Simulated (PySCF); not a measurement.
# C6H14P+: runs on many settings, part 2 of 2

PySCF 2.14.0. Atoms count from 0. Earlier steps stand in the parts before.

## Step 4: TDDFT and polarisability: PBE0/cc-pVDZ

Job settings and geometry (Å):

```
{"job": {"kind": "uv", "xc": "PBE0", "basis": "cc-pVDZ", "nstates": 1, "ntriplets": 0, "tda": true}, "charge": 1, "multiplicity": 1}
C      2.382384    -1.074621     0.383215
C      1.675011     0.264568     0.213901
C      0.359462     0.087676    -0.506241
C     -0.813606     1.078394    -0.349819
C     -0.684236     2.304655     0.518177
P     -1.078764    -0.559820     0.383507
C     -2.215063    -1.759051    -0.357857
H      1.765832    -1.758531     0.968094
H      2.585002    -1.532729    -0.581463
H      3.327932    -0.938068     0.899069
H      2.299309     0.939975    -0.374694
H      1.521213     0.723661     1.191674
H      0.472346    -0.326367    -1.506683
H     -1.372471     1.257403    -1.265898
H     -1.655621     2.771168     0.663373
H     -0.262849     2.076028     1.494500
H     -0.033992     3.027236     0.028095
H     -0.956536    -0.572236     1.750108
H     -1.881538    -2.774247    -0.139026
H     -2.220942    -1.604302    -1.437747
H     -3.221790    -1.613850     0.035608
```

With the program's defaults for keys left out, this is: TDA PBE0/cc-pVDZ, vertical, gas phase, core orbitals frozen in the response.

What it wrote:

```text
coarse grid: 16824 points
cycle   1  E = -577.6699018349  dE =  1.025e+00  |g| = 4.235e-01  |ddm| = 7.942e+00
cycle   2  E = -577.6552621870  dE =  1.464e-02  |g| = 4.841e-01  |ddm| = 1.900e+00
cycle   3  E = -577.7216221645  dE = -6.636e-02  |g| = 5.352e-02  |ddm| = 1.019e+00
cycle   4  E = -577.7221365363  dE = -5.144e-04  |g| = 3.344e-02  |ddm| = 1.344e-01
cycle   5  E = -577.7224339674  dE = -2.974e-04  |g| = 4.156e-03  |ddm| = 5.640e-02
cycle   6  E = -577.7224383749  dE = -4.408e-06  |g| = 1.168e-03  |ddm| = 8.239e-03
final grid: 154384 points
cycle   7  E = -577.7371783970  dE = -3.220e-05  |g| = 1.037e-02  |ddm| = 7.194e-02
cycle   8  E = -577.7371637122  dE =  1.468e-05  |g| = 1.266e-02  |ddm| = 4.099e-02
cycle   9  E = -577.7372068861  dE = -4.317e-05  |g| = 1.427e-03  |ddm| = 2.344e-02
cycle  10  E = -577.7372074604  dE = -5.743e-07  |g| = 1.812e-04  |ddm| = 2.538e-03
cycle  11  E = -577.7372074683  dE = -7.904e-09  |g| = 5.193e-05  |ddm| = 3.738e-04
cycle  12  E = -577.7372074690  dE = -7.269e-10  |g| = 1.791e-05  |ddm| = 1.389e-04
converged SCF energy = -577.7372074690

Static polarisability (au): isotropic 83.192, principal 69.273 82.680 97.621

Singlet excitations
state   eV       nm        f      main configurations
  1   7.1791    172.7   0.02872   H-1->L 0.96
```

Wall time 24 s (1 thread of Arm Neoverse V2, shared host); peak memory 0.82 GiB.

Frontier orbitals and where they lie:

```tsv
orbital	eV	atoms
HOMO−3	-13.88	C0 37 %, H7 15 %, C1 11 %
HOMO−2	-13.68	C0 30 %, C1 21 %, H8 15 %
HOMO−1	-13.12	C3 21 %, C2 20 %, C0 14 %
HOMO	-12.82	P5 37 %, C3 13 %, C2 12 %
LUMO	-4.55	P5 52 %, C2 17 %, C3 15 %
LUMO+1	-3.78	P5 42 %, C6 19 %, H17 18 %
LUMO+2	-3.49	P5 35 %, H17 24 %, C3 7 %
```

With each of the 1 states as a Gaussian band of 0.4 eV half-width at 1/e, the curve within the window shown has maxima at 173 nm (ε 1,200) L/(mol cm). Beyond the last state computed it falls off for lack of states. The curve at chosen wavelengths:

| nm | ε (L/mol/cm) |
| --- | --- |
| 166 | 663 |
| 167 | 774 |
| 168 | 881 |
| 169 | 977 |
| 170 | 1057 |
| 171 | 1116 |
| 172 | 1152 |
| 173 | 1163 |
| 174 | 1149 |
| 175 | 1111 |
| 176 | 1054 |
| 177 | 980 |
| 178 | 895 |
| 179 | 802 |
| 180 | 706 |
| 181 | 612 |
| 182 | 521 |
| 183 | 437 |
| 184 | 361 |
| 185 | 294 |
| 186 | 236 |
| 187 | 187 |
| 188 | 146 |

Leading natural transition orbitals of singlet state 1: the hole lies on C2, C3 about 21 % each; C0, C1 about 8 % each; H14 7 %; the particle on P5 30 %; C2, C3 about 16 % each; H17 13 %.

Ground-state properties from the same run:

```tsv
property	computed
polarisability (Å³)	12.33
HOMO–LUMO gap (eV)	8.28
−ε(HOMO) (eV)	12.82
```

## Step 5: Shielding tensors: B97-D/pcSseg-0

The job, as its differences from that of step 4:

```diff
@@ -1,2 +1,2 @@
-{"job": {"kind": "uv", "xc": "PBE0", "basis": "cc-pVDZ", "nstates": 1, "ntriplets": 0, "tda": true}, "charge": 1, "multiplicity": 1}
+{"job": {"kind": "nmr", "xc": "B97-D", "basis": "pcSseg-0", "pop": true}, "charge": 1, "multiplicity": 1}
 C      2.382384    -1.074621     0.383215
```

With the program's defaults for keys left out, this is: GIAO B97-D/pcSseg-0 NMR shielding, non-relativistic, gas phase.

What it wrote:

```text
coarse grid: 16824 points
cycle   1  E = -576.9469070861  dE =  6.526e-01  |g| = 5.063e-01  |ddm| = 4.774e+00
cycle   2  E = -576.8438191856  dE =  1.031e-01  |g| = 7.774e-01  |ddm| = 2.351e+00
cycle   3  E = -577.0228148170  dE = -1.790e-01  |g| = 7.932e-02  |ddm| = 1.547e+00
cycle   4  E = -577.0242900711  dE = -1.475e-03  |g| = 3.998e-02  |ddm| = 2.826e-01
cycle   5  E = -577.0247316928  dE = -4.416e-04  |g| = 3.134e-03  |ddm| = 7.830e-02
cycle   6  E = -577.0247343755  dE = -2.683e-06  |g| = 1.637e-03  |ddm| = 8.899e-03
final grid: 154384 points
cycle   7  E = -577.0210895567  dE = -2.949e-05  |g| = 9.804e-03  |ddm| = 3.829e-02
cycle   8  E = -577.0210393767  dE =  5.018e-05  |g| = 1.634e-02  |ddm| = 4.848e-02
cycle   9  E = -577.0211144393  dE = -7.506e-05  |g| = 2.007e-03  |ddm| = 3.596e-02
cycle  10  E = -577.0211156540  dE = -1.215e-06  |g| = 1.519e-04  |ddm| = 4.012e-03
cycle  11  E = -577.0211156607  dE = -6.642e-09  |g| = 6.701e-05  |ddm| = 4.075e-04
cycle  12  E = -577.0211156620  dE = -1.314e-09  |g| = 8.189e-06  |ddm| = 1.495e-04
cycle  13  E = -577.0211156620  dE = -2.206e-11  |g| = 3.180e-06  |ddm| = 2.627e-05
converged SCF energy = -577.0211156620

GIAO shielding tensors (ppm)
atom      isotropic    diamagn.    paramagn.     s11        s22        s33       span
  0 C      170.980     245.378     -74.398    155.810    166.608    190.521     34.711
  1 C      165.503     245.150     -79.646    153.728    165.045    177.736     24.008
  2 C      148.432     260.185    -111.752    100.648    160.364    184.285     83.637
  3 C      157.893     266.396    -108.502    116.293    170.307    187.080     70.787
  4 C      174.144     243.887     -69.744    162.066    168.279    192.085     30.019
  5 P      507.097     968.634    -461.537    370.567    392.071    758.652    388.085
  6 C      185.187     257.162     -71.975    167.935    182.458    205.169     37.234
  7 H       32.377      29.128       3.249     27.370     32.687     37.073      9.704
  8 H       31.564      29.123       2.441     27.696     29.166     37.829     10.133
  9 H       31.270      28.480       2.790     26.325     28.002     39.483     13.158
 10 H       30.744      31.313      -0.569     24.643     29.458     38.131     13.488
 11 H       31.970      31.714       0.256     25.460     33.524     36.926     11.466
 12 H       30.415      34.825      -4.410     25.283     28.919     37.043     11.759
 13 H       30.298      35.135      -4.838     24.444     28.159     38.290     13.847
 14 H       30.943      28.624       2.318     25.834     28.358     38.636     12.802
 15 H       32.097      29.302       2.795     26.752     31.221     38.317     11.565
 16 H       30.990      28.920       2.070     25.640     28.011     39.320     13.680
 17 H       30.867      30.574       0.293     24.935     28.609     39.056     14.121
 18 H       30.957      28.989       1.968     25.377     28.532     38.962     13.585
 19 H       31.870      30.419       1.451     25.366     29.646     40.599     15.233
 20 H       30.900      28.591       2.309     25.324     28.154     39.222     13.899
```

It took 14 s on 1 thread of Arm Neoverse V2, shared host; peak memory 0.5 GiB.

In short: δ C2 41.9, C3 32.4, C1 24.8, C0 19.4, H13 3.04, H12 2.92 ppm.

## Step 6: Excited states and response: PBE0/pcseg-1

The job, as its differences from that of step 5:

```diff
@@ -1,2 +1,2 @@
-{"job": {"kind": "nmr", "xc": "B97-D", "basis": "pcSseg-0", "pop": true}, "charge": 1, "multiplicity": 1}
+{"job": {"kind": "uv", "xc": "PBE0", "basis": "pcseg-1", "nstates": 25, "ntriplets": 2, "tda": true, "scf": {"aux": "def2-universal-jkfit", "guess": "vsap"}}, "charge": 1, "multiplicity": 1}
 C      2.382384    -1.074621     0.383215
```

With the program's defaults for keys left out, this is: TDA PBE0/pcseg-1, vertical, gas phase, core orbitals frozen in the response.

What it wrote:

```text
final grid: 154384 points
cycle   1  E = -571.5260390023  dE =  4.127e+00  |g| = 4.159e+00  |ddm| = 2.044e+01
cycle   2  E = -542.1294309840  dE =  2.940e+01  |g| = 9.500e+00  |ddm| = 2.218e+01
cycle   3  E = -576.4887003084  dE = -3.436e+01  |g| = 2.062e+00  |ddm| = 9.392e+00
cycle   4  E = -577.2380518392  dE = -7.494e-01  |g| = 1.181e+00  |ddm| = 2.788e+00
cycle   5  E = -577.6468567361  dE = -4.088e-01  |g| = 2.070e-01  |ddm| = 1.260e+00
cycle   6  E = -577.6598076817  dE = -1.295e-02  |g| = 8.075e-02  |ddm| = 4.127e-01
cycle   7  E = -577.6614691103  dE = -1.661e-03  |g| = 1.975e-02  |ddm| = 1.189e-01
cycle   8  E = -577.6615636833  dE = -9.457e-05  |g| = 5.538e-03  |ddm| = 2.452e-02
cycle   9  E = -577.6615705946  dE = -6.911e-06  |g| = 1.849e-03  |ddm| = 7.093e-03
cycle  10  E = -577.6615714990  dE = -9.045e-07  |g| = 2.407e-04  |ddm| = 2.385e-03
cycle  11  E = -577.6615715128  dE = -1.374e-08  |g| = 1.299e-04  |ddm| = 4.805e-04
cycle  12  E = -577.6615715169  dE = -4.152e-09  |g| = 3.233e-05  |ddm| = 1.644e-04
cycle  13  E = -577.6615715172  dE = -2.819e-10  |g| = 6.713e-06  |ddm| = 4.627e-05
converged SCF energy = -577.6615715172

Static polarisability (au): isotropic 82.698, principal 68.670 82.260 97.165

Singlet excitations
state   eV       nm        f      main configurations
  1   7.1096    174.4   0.02565   H-1->L 0.96
  2   7.4396    166.7   0.16006   H->L 0.81
  3   7.6710    161.6   0.00058   H->L+1 0.72, H->L+2 0.22
  4   7.8509    157.9   0.01242   H-2->L 0.84
  5   7.9599    155.8   0.00454   H->L+2 0.70, H->L+1 0.20
  6   8.0843    153.4   0.04250   H-1->L+1 0.52, H-3->L 0.33, H-1->L+2 0.10
  7   8.1325    152.5   0.02152   H-3->L 0.57, H-1->L+1 0.21, H-1->L+2 0.14
  8   8.3347    148.8   0.06102   H-1->L+2 0.68, H-1->L+1 0.17
  9   8.4344    147.0   0.01518   H->L+3 0.87
 10   8.7870    141.1   0.00169   H-2->L+1 0.80, H-4->L 0.10
 11   8.8259    140.5   0.01252   H-4->L 0.66, H-1->L+3 0.12, H-2->L+1 0.12
 12   8.9382    138.7   0.00135   H->L+4 0.89
 13   8.9797    138.1   0.00552   H-3->L+1 0.59, H-5->L 0.14, H-2->L+2 0.11
 14   9.0140    137.5   0.01131   H-2->L+2 0.57, H-3->L+1 0.16, H-5->L 0.09
 15   9.0676    136.7   0.00335   H-5->L 0.59, H-2->L+2 0.22
 16   9.1239    135.9   0.20300   H-1->L+3 0.53, H-3->L+1 0.18
 17   9.2368    134.2   0.01635   H-3->L+2 0.89
 18   9.3215    133.0   0.03277   H-1->L+4 0.92
 19   9.5435    129.9   0.00299   H-6->L 0.59, H-2->L+3 0.27
 20   9.6506    128.5   0.03781   H-2->L+3 0.61, H-6->L 0.22
 21   9.7687    126.9   0.02656   H->L+5 0.85
 22   9.8018    126.5   0.00520   H-4->L+1 0.60, H-7->L 0.22
 23   9.8368    126.0   0.00664   H-3->L+3 0.65, H-4->L+1 0.16, H-7->L 0.09
 24   9.8637    125.7   0.03089   H-7->L 0.52, H-3->L+3 0.22, H-4->L+1 0.13
 25  10.0042    123.9   0.04078   H-5->L+1 0.39, H-4->L+2 0.27, H-1->L+5 0.19

Triplet excitations (Tamm-Dancoff, eV): 5.7293 6.4733
```

It took 32 s on 1 thread of Arm Neoverse V2, shared host; peak memory 0.84 GiB.

In short: HOMO -12.95 eV, LUMO -4.76 eV; lowest singlet 7.11 eV.

## Step 7: Side by side: NMR shifts

Shifts (ppm) of some atoms, chosen among heavy atoms and hydrogens apart, with basis size and wall time:

```tsv
run	C2	C0	C4	C6	H17	H11	P5	functions	time
KT3/IGLO-II	41.2	18.3	13.9	5.3	3.68	1.58	145.2	251	53 s
PW91/pcSseg-0	42.7	19.1	15.6	4.3	2.51	1.37	130.9	95	14 s
B97-D/pcSseg-0	41.9	19.4	16.2	5.1	2.47	1.37	122.4	95	14 s
```

## Step 8: Run by run: electronic excitations

Excitations and ground-state properties, with basis size and wall time:

```tsv
run	lowest singlet (eV)	brightest (eV)	f	gap (eV)	α (Å³)	functions	time
PBE0/cc-pVDZ	7.18	7.18	0.029	8.28	12.33	172	24 s
PBE0/pcseg-1	7.11	9.12	0.203	8.19	12.25	172	32 s
```

## Step 9: Summary of results

What follows sums up all 2 parts.

| quantity | value |
| --- | --- |
| 13C shifts against TMS (KT3/IGLO-II) | 41.2, 32.1, 24.5, 18.3, 13.9, 5.3 ppm |
| 1H shifts against TMS (KT3/IGLO-II, means over atoms taken as alike) | 3.68, 3.09, 3.06, 2.66, 2.16, 1.79, 1.58, 1.49 ppm |
| 31P shifts against PH3 (KT3/IGLO-II) | 145.2 ppm |
| lowest singlet (PBE0/cc-pVDZ) | 7.18 eV (173 nm), f = 0.029 |
| range of the shift of P5 | 122.4 to 145.2 ppm |
| range of the lowest singlet | 7.11 to 7.18 eV |

In words: Single values in the summary come from the first sound run of each kind (KT3/IGLO-II; PBE0/cc-pVDZ), which need not be the best level. At KT3/IGLO-II: Shielding is most anisotropic at P5 (span 403 ppm, paramagnetic term -502 ppm). By nearest atom (KT3/IGLO-II), the HOMO sits on P5 30 %; C2, C3 about 11 % each and the LUMO on P5 32 %; C2, C3 about 15 % each. The lowest singlet, at 7.18 eV, is HOMO−1→LUMO 0.96 and is weak. The basis of PBE0/cc-pVDZ has no diffuse functions, so Rydberg states are missing and the high states are unreliable. Across the 3 runs the shift of P5 moves most, between 122.4 (B97-D/pcSseg-0) and 145.2 ppm (KT3/IGLO-II). The lowest singlet runs from 7.11 eV (PBE0/pcseg-1) to 7.18 eV (PBE0/cc-pVDZ), while the orbital gap spans 8.19 to 8.28 eV. The lowest state need not be the same one in every run. The runs solved for a few states only, so the brightest column depends on that window.
